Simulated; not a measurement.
**BiS (zincblende): response to moved atoms and strain**

Aim: move atoms of BiS (zincblende) or strain its cell, and read the forces, the stress and the rise in energy. The start comes from a prototype table, not from a measured structure.

Computed with an electronic-structure code (DFT PBEsol, scalar-relativistic, plane waves, PAW, unless a step's input says otherwise).

## (1) The starting structure

The structure is cubic, space group F-43m (No. 216). Conventional cell: a = 6.430 Å, b = 6.430 Å, c = 6.430 Å, α = 90.00°, β = 90.00°, γ = 90.00°. Bi (site symmetry -43m) has 4 S at 2.78 Å as nearest neighbours. Around S (site symmetry -43m) lie 4 Bi at 2.78 Å.

Structure file:

```cif
data_structure
_symmetry_space_group_name_H-M 'P 1'
_symmetry_Int_Tables_number 1
_cell_length_a 4.5468
_cell_length_b 4.5468
_cell_length_c 4.5468
_cell_angle_alpha 60.000
_cell_angle_beta 60.000
_cell_angle_gamma 60.000
_cell_volume 66.47
loop_
_atom_site_label
_atom_site_type_symbol
_atom_site_fract_x
_atom_site_fract_y
_atom_site_fract_z
_atom_site_occupancy
Bi1 Bi 0.00000 0.00000 0.00000 1
S1 S 0.25000 0.25000 0.25000 1
```

This cell comes from an earlier session at PBEsol: 33.233 Å³/atom at -0.04 GPa, on a 8×8×8 mesh.

The changes: atom 2 (S) moved 0.08 Å along z; strain e3 = +0.01, atoms carried along.

## (2) Atom 2 (S) moved 0.08 Å along z

File input.yaml:

```yaml
crystal:
  lattice:
    - [0.0, 3.2150728663, 3.2150728663]
    - [3.2150728663, 0.0, 3.2150728663]
    - [3.2150728663, 3.2150728663, 0.0]
  atoms:
    - { symbol: Bi, position: [0.0, 0.0, 0.0] }
    - { symbol: S, position: [0.2624413976, 0.2624413976, 0.2375586024] }
basis:
  ecutwfc: 420
  ecutrho_ratio: 4
kpoints:
  mp_grid: { grid: [8, 8, 8] }
hamiltonian:
  xc: pbesol
scf:
  occupations: { method: gaussian, width: 0.05 }
output:
  forces: true
  stress: true
  eigenvalues: true
```

Log, cut to the lines that bear on the results:

```text
Warning: RAYON_NUM_THREADS=4 ignored (pool sized by the plan → 4); use --threads N
[...]
Pseudopotentials: kind: paw
Pseudopotential: Bi, paw, valence charge 15, recommended cutoff 420 eV (normal), Bi.paw
Pseudopotential: S, paw, valence charge 6, recommended cutoff 420 eV (normal), S.paw
Functional definition: PBEsol
[...]
Crystal: 2 atoms, lattice volume = 66.466 Å³
Basis set: ecut = 420 eV, 1291 PW (Γ), exchange–correlation on 64×64×64 points (8 copies of the dense FFT grid, shifted against one another)
Bands: 15, of which v1, the nominal top of the filled ones, is band 11 counted from 1 (10 counted from 0)
Symmetry: 4 space group operations
Space group: Imm2 (ITA 44), of the structure as read, at distance tolerance 4.1e-5 Å
k-points: 95 of 512 (time reversal used)
[...]
SCF iter   1: F=—  HF=-13126.625706 eV  |F-HF|=—  |Δ(HF+E_count)|=         —  Δρ=3.62e-3  dr2=1.86e-2  ethr=1.77e-3  ⟨swp⟩=6.4  Hψ=8179  notcnv=0
[...]
SCF iter   6: F=-13126.618889 eV  HF=-13126.618889 eV  |F-HF|=2.98e-8  |Δ(HF+E_count)|=   5.80e-7  Δρ=1.02e-5  dr2=5.34e-8  ethr=4.76e-10  ⟨swp⟩=6.1  Hψ=8145  notcnv=0
[...]
SCF converged after 6 iterations
Free energy (F): -13126.618889 eV
[...]
E sigma→0 (E₀):  -13126.618291 eV
Entropy (-TS):   -0.001197 eV (-0.598 meV/atom)
Fermi energy:    7.009474 eV
[...]
--- Forces (eV/Å), atoms counted from 1 ---
  atom   1  Bi    -0.00000000     0.00000000     0.14375229
  atom   2  S      0.00000000     0.00000000    -0.14370366
[...]
--- Stress (GPa, compression-positive) ---
        0.025263      -0.404273      -0.000000
       -0.404273       0.025263       0.000000
       -0.000000       0.000000       0.107972
  P = ⅓ Tr σ = 0.0528 GPa (0.528 kbar)
--- Band table (eV; the first three rows and the last of 95) ---
  k-point 0: bands = ["-16.7421", "-16.7333", "-16.7176", "-16.7056", "-16.7036", "-8.0166", "-1.8854", "3.1498", "3.3876", "3.5790", "6.9244", "7.0537", "7.2445", "10.3587", "13.8680"]
[...]
```

It took 4.3 s on 4 threads of an Arm CPU, shared host; peak memory 0.5 GiB.

Result: volume 33.233 Å³/atom, pressure 0.05 GPa, metallic.

Forces on the atoms, as numbers:

```tsv
atom	x (eV/Å)	y (eV/Å)	z (eV/Å)
Bi1	0.000	0.000	0.144
S2	0.000	0.000	-0.144
```

## (3) Strain e3 = +0.01, atoms carried along

File input.yaml:

```yaml
crystal:
  lattice:
    - [0.0, 3.2150728663, 3.247223595]
    - [3.2150728663, 0.0, 3.247223595]
    - [3.2150728663, 3.2150728663, 0.0]
  atoms:
    - { symbol: Bi, position: [0.0, 0.0, 0.0] }
    - { symbol: S, position: [0.25, 0.25, 0.25] }
basis:
  ecutwfc: 420
  ecutrho_ratio: 4
kpoints:
  mp_grid: { grid: [8, 8, 8] }
hamiltonian:
  xc: pbesol
scf:
  occupations: { method: gaussian, width: 0.05 }
output:
  forces: true
  stress: true
  eigenvalues: true
```

Log, cut to the lines that bear on the results:

```text
Warning: RAYON_NUM_THREADS=4 ignored (pool sized by the plan → 4); use --threads N
[...]
Pseudopotentials: kind: paw
Pseudopotential: Bi, paw, valence charge 15, recommended cutoff 420 eV (normal), Bi.paw
Pseudopotential: S, paw, valence charge 6, recommended cutoff 420 eV (normal), S.paw
Functional definition: PBEsol
[...]
Crystal: 2 atoms, lattice volume = 67.131 Å³
Basis set: ecut = 420 eV, 1331 PW (Γ), exchange–correlation on 64×64×64 points (8 copies of the dense FFT grid, shifted against one another)
Bands: 15, of which v1, the nominal top of the filled ones, is band 11 counted from 1 (10 counted from 0)
Symmetry: 8 space group operations
Space group: I-4m2 (ITA 119), of the structure as read, at distance tolerance 4.1e-5 Å
k-points: 59 of 512 (time reversal used)
[...]
SCF iter   1: F=—  HF=-13126.629999 eV  |F-HF|=—  |Δ(HF+E_count)|=         —  Δρ=3.64e-3  dr2=1.92e-2  ethr=1.77e-3  ⟨swp⟩=6.4  Hψ=5107  notcnv=0
[...]
SCF iter   6: F=-13126.623119 eV  HF=-13126.623119 eV  |F-HF|=1.41e-8  |Δ(HF+E_count)|=   9.97e-8  Δρ=8.07e-6  dr2=3.34e-8  ethr=4.76e-10  ⟨swp⟩=7.1  Hψ=4630  notcnv=0
[...]
SCF converged after 6 iterations
Free energy (F): -13126.623119 eV
[...]
E sigma→0 (E₀):  -13126.622359 eV
Entropy (-TS):   -0.001520 eV (-0.760 meV/atom)
Fermi energy:    6.912959 eV
[...]
--- Forces (eV/Å), atoms counted from 1 ---
  atom   1  Bi    -0.00000000     0.00000000     0.00000000
  atom   2  S      0.00000000     0.00000000     0.00000000
[...]
--- Stress (GPa, compression-positive) ---
       -0.493351      -0.000000       0.000000
       -0.000000      -0.493351       0.000000
       -0.000000       0.000000      -0.468844
  P = ⅓ Tr σ = -0.4852 GPa (-4.852 kbar)
--- Band table (eV; the first three rows and the last of 59) ---
  k-point 0: bands = ["-16.8468", "-16.8468", "-16.8455", "-16.8265", "-16.8239", "-8.0651", "-2.0476", "3.2541", "3.2994", "3.2994", "6.9398", "6.9398", "6.9709", "10.2352", "13.6839"]
[...]
```

It took 3 s on 4 threads of an Arm CPU, shared host; peak memory 0.46 GiB.

In short: volume 33.566 Å³/atom, pressure -0.49 GPa, no gap.

## (4) Results

| change | change of free energy (meV/atom) | largest force (eV/Å) | largest change of stress (GPa) |
| --- | --- | --- | --- |
| atom 2 (S) moved 0.08 Å along z | 2.64 | 0.144 | 0.40 |
| strain e3 = +0.01, atoms carried along | 0.52 | 0.000 | 0.45 |

Moving atom 2 by 0.08 Å meets a restoring force of 0.144 eV/Å along the move, a force constant of about 1.8 eV/Å². The strain e3 = +0.01 changes that stress component by -0.43 GPa (compression positive), a ratio of 43 GPa; that is a secant over a finite strain with the atoms carried along, not the elastic constant. The largest change, -0.45 GPa, is in component xx. Not one of these changes lowers the energy. For elements this heavy, spin–orbit coupling would shift levels and gaps; it isn't included here. Spin polarisation wasn't allowed in this run.
